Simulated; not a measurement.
Task: a search for lower mean-field states of ILi, with the program's Python interface. Give the script and its output. Settings (for the species named): PBE0, def2-SVP basis, multiplicity 1.

```xyz
2

Li    0.0000    0.0000    0.0000
I     0.0000    0.0000    2.5950
```

`ili_states.py`:
```python
# -*- coding: utf-8 -*-
import warnings

import dft as az
import numpy as np

GEOMETRY = """
Li    0.00000    0.00000    0.00000
I     0.00000    0.00000    2.59500
"""

warnings.simplefilter("ignore", az.DeckWarning)

system = az.Crystal.molecule()
for line in GEOMETRY.strip().splitlines():
    symbol, *xyz = line.split()
    system = system.atom(symbol, [float(v) for v in xyz])
symbols = [site.symbol for site in system.cartesian_sites]

start = np.array([site.position_ang for site in system.cartesian_sites])
for factor in [1.0, 1.3]:
    xyz = (start - start.mean(axis=0)) * factor
    scaled = az.Crystal.molecule()
    for symbol, place in zip(symbols, xyz):
        scaled = scaled.atom(symbol, place.tolist())
    job = scaled.calculation()
    job = job.basis(gaussian="def2-SVP")
    job = job.functional("PBE0").spin("collinear")
    for search in ("off", "standard"):
        try:
            data = job.scf(lower_state_search=search).run().report
        except az.DftError as error:
            print(f"x{factor} search {search}: {type(error).__name__}")
            continue
        state = data["mean_field"]["state"]
        print(f"all distances x{factor}, search {search:8s} E = {data['free_energy_ev']:.5f} eV  <S^2> = {abs(state['spin_squared']):.3f}  other states met: {len(data['mean_field']['others'])}")
```

```console
$ python ili_states.py
all distances x1.0, search off      E = -8306.98006 eV  <S^2> = 0.000  other states met: 0
all distances x1.0, search standard E = -8306.98006 eV  <S^2> = 0.000  other states met: 0
all distances x1.3, search off      E = -8305.93928 eV  <S^2> = 0.000  other states met: 0
all distances x1.3, search standard E = -8305.93928 eV  <S^2> = 0.000  other states met: 0
```

Total energies depend on the basis set; only differences at equal settings carry meaning. The count of other states can hold repeated and symmetry-equivalent ends of the search; scaling all distances is a test, and for more than two atoms no physical path. def2 sets replace the cores of elements past krypton by effective core potentials. Finished in 3.9 s on 1 thread of Arm Neoverse V2, on a shared host, peak memory 0.18 GiB.
